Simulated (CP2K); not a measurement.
**B4H4S (closo-1-SB4 (no H on S)): AM1**

Aim: the energy change on altering one bond length of B4H4S (closo-1-SB4 (no H on S)) at AM1, from 2 runs. 

The calculation is run with CP2K 2026.2.

2 further runs of the same task are left out: 2 set aside as unsound or not needed.

**1. The system as given**

B4H4S: 9 atoms, total charge 0, spin state singlet. The shape is that of a GFN2-xTB optimisation.

Bond lengths: B1–S3 1.855 Å, B2–S3 1.855 Å, B1–B4 1.629 Å, B2–B4 1.629 Å, S3–B5 1.854 Å, B4–B5 1.629 Å, B1–H6 1.167 Å, B2–H7 1.167 Å, B4–H8 1.166 Å, B5–H9 1.167 Å. Some angles: B1–S3–B2 59.5°, B1–S3–B5 59.5°, B2–S3–B5 59.5°, S3–B1–B4 104.3°, S3–B2–B4 104.3°, B1–B4–B2 68.8°, B1–B4–B5 68.8°, B2–B4–B5 68.8°, S3–B5–B4 104.4°, S3–B1–H6 118.3°.

**2. The energy at AM1**

Input file calc.inp:

```
&GLOBAL
    PROJECT_NAME calc
    RUN_TYPE ENERGY
    PRINT_LEVEL MEDIUM
&END GLOBAL

&FORCE_EVAL
    METHOD Quickstep
    &DFT
        &QS
            METHOD AM1
            EPS_DEFAULT 1.0E-10
            &SE
                &COULOMB
                    CUTOFF [angstrom] 50
                    RC_RANGE [angstrom] 0
                &END COULOMB
                &EXCHANGE
                    CUTOFF [angstrom] 50
                    RC_RANGE [angstrom] 0
                &END EXCHANGE
            &END SE
        &END QS
        &POISSON
            PERIODIC NONE
            POISSON_SOLVER ANALYTIC
        &END POISSON
        ! SCF settings
        &SCF
            SCF_GUESS ATOMIC
            EPS_SCF 1.0E-07
            MAX_SCF 40
            &OT
                MINIMIZER DIIS
                PRECONDITIONER FULL_SINGLE_INVERSE
            &END OT
            &OUTER_SCF
                EPS_SCF 1.0E-07
                MAX_SCF 10
            &END OUTER_SCF
        &END SCF
        ! extra output
        &PRINT
            &MOMENTS
                PERIODIC F
                REFERENCE COM
                MAX_MOMENT 1
            &END MOMENTS
            &MO_CUBES
                NLUMO 3
                NHOMO -1
                WRITE_CUBE F
            &END MO_CUBES
            &HIRSHFELD OFF
            &END HIRSHFELD
        &END PRINT
    &END DFT
    ! structure
    &SUBSYS
        &CELL
            ABC 11 11.1 11.2
            PERIODIC NONE
        &END CELL
        &COORD
            B      0.235150     0.779300     0.709160
            B      0.780920    -0.711370    -0.222620
            S      1.028840     0.973900    -0.956580
            B     -0.629510    -0.595840     0.584850
            B     -0.673750     0.255910    -0.803460
            H      0.449290     1.588670     1.521580
            H      1.590760    -1.526240    -0.427240
            H     -1.332190    -1.260500     1.235660
            H     -1.449500     0.496170    -1.641360
        &END COORD
        &TOPOLOGY
            &CENTER_COORDINATES
            &END CENTER_COORDINATES
        &END TOPOLOGY
    &END SUBSYS
&END FORCE_EVAL
```

On the command line:

```console
OMP_NUM_THREADS=1 cp2k.psmp -i calc.inp -o calc.out
```

Standard output:

```text
CP2K| version string:                                       CP2K version 2026.2
[...]
 GLOBAL| Method name                                                        CP2K
[...]
 GLOBAL| Run type                                                         ENERGY
[...]
                             - Atoms:                                          9
[...]
                             - Spherical basis functions:                     24
[...]
 Number of electrons:                                                         22
[...]
     1 OT DIIS     0.80E-01    0.0     0.30273646       -14.5931977419 -1.46E+01
[...]
    23 OT DIIS     0.80E-01    0.0     0.00000008       -19.3000333402 -8.35E-13
  *** SCF run converged in    23 steps ***
  Core-core repulsion energy [eV]:                           1219.62324181689041
  Core Hamiltonian energy [eV]:                              -777.86000573308763
  Two-electron integral energy [eV]:                        -1933.88770349473771
  Electronic energy [eV]:                                   -1744.80385748045660
  Total energy [eV]:                                         -525.18061566356619
  Atomic reference energy [eV]:                               527.64179672988212
  Heat of formation [kcal/mol]:                                56.75618819952431
[...]
 SE_DIPOLE| Moment [Debye]          0.02069132       0.02063167      -0.02276838
 SE_DIPOLE| Derivative [a.u.]       0.00000000       0.00000000       0.00000000
 *** WARNING in qs_scf_post_se.F:140 :: Printing of MO cube files not ***
 *** implemented for Semi-Empirical method.                           ***
 ENERGY| Total FORCE_EVAL ( QS ) energy [hartree]            -19.300033340165076
[...]
```

Run time: 1.2 s. Hardware: 1 thread of Arm Neoverse N1, shared host; peak memory 0.14 GiB.

**3. The distorted shape**

Input file run.inp:

```
&global
    project_name run
    run_type ENERGY
    print_level MEDIUM
&end

&force_eval
    method QUICKSTEP
    &dft
        &qs
            method AM1
            eps_default 1.0E-10
            &se
                &coulomb
                    cutoff [angstrom] 50
                    rc_range [angstrom] 0
                &end
                &exchange
                    cutoff [angstrom] 50
                    rc_range [angstrom] 0
                &end
            &end
        &end
        &poisson
            periodic NONE
            poisson_solver ANALYTIC
        &end
        ! SCF settings
        &scf
            scf_guess ATOMIC
            eps_scf 1.0E-07
            max_scf 40
            &ot
                minimizer DIIS
                preconditioner FULL_SINGLE_INVERSE
            &end
            &outer_scf
                eps_scf 1.0E-07
                max_scf 10
            &end
        &end
        &print
            &moments
                periodic F
                reference COM
                max_moment 1
            &end
            &mo_cubes
                nlumo 3
                nhomo -1
                write_cube F
            &end
            &hirshfeld OFF
            &end
        &end
    &end
    &subsys
        ! box in angstrom
        &cell
            abc 11 11.4 11.4
            periodic NONE
        &end
        &coord
            B      0.160204     0.496030     0.424823
            B      0.705974    -0.994640    -0.506957
            S      0.953894     0.690630    -1.240917
            B     -0.704456    -0.879110     0.300513
            B     -0.748696    -0.027360    -1.087797
            H      0.449290     1.588670     1.521580
            H      1.515814    -1.809510    -0.711577
            H     -1.407136    -1.543770     0.951323
            H     -1.524446     0.212900    -1.925697
        &end
        &topology
            &center_coordinates
            &end
        &end
    &end
&end
```

On the command line:

```console
OMP_NUM_THREADS=1 cp2k.psmp -i run.inp -o run.out
```

Standard output:

```text
CP2K| version string:                                       CP2K version 2026.2
[...]
 GLOBAL| Method name                                                        CP2K
[...]
 GLOBAL| Run type                                                         ENERGY
[...]
                             - Atoms:                                          9
[...]
                             - Spherical basis functions:                     24
[...]
 Number of electrons:                                                         22
[...]
     1 OT DIIS     0.80E-01    0.0     0.30004387       -14.6668170280 -1.47E+01
[...]
    22 OT DIIS     0.80E-01    0.0     0.00000009       -19.2404860430 -1.60E-12
  *** SCF run converged in    22 steps ***
  Core-core repulsion energy [eV]:                           1205.66276154406910
  Core Hamiltonian energy [eV]:                              -775.56032508963040
  Two-electron integral energy [eV]:                        -1907.32537551329619
  Electronic energy [eV]:                                   -1729.22301284627861
  Total energy [eV]:                                         -523.56025130220928
  Atomic reference energy [eV]:                               527.64179672988212
  Heat of formation [kcal/mol]:                                94.12268102024011
[...]
 SE_DIPOLE| Moment [Debye]          0.03872403       0.02414349      -0.06214315
 SE_DIPOLE| Derivative [a.u.]       0.00000000       0.00000000       0.00000000
 *** WARNING in qs_scf_post_se.F:140 :: Printing of MO cube files not ***
 *** implemented for Semi-Empirical method.                           ***
 ENERGY| Total FORCE_EVAL ( QS ) energy [hartree]            -19.240486042978773
[...]
```

Wall time 1.2 s (1 thread of Arm Neoverse N1, shared host); peak memory 0.14 GiB.

**4. Summary of results**

At AM1:

```
                                                         quantity          value
                                        first shape: total energy   -19.30003 Eh
                                       first shape: dipole moment         0.04 D
                                   first shape: heat of formation  56.8 kcal/mol
                                    distorted shape: total energy   -19.24049 Eh
                                   distorted shape: dipole moment         0.08 D
                               distorted shape: heat of formation  94.1 kcal/mol
energy change with the B1–H6 bond stretched from 1.167 to 1.575 Å       1.620 eV
```

In words: With the B1–H6 bond stretched from 1.167 to 1.575 Å the energy rises by 1.62 eV (37 kcal/mol). The first shape isn't relaxed at this level, so the change isn't measured from a minimum.
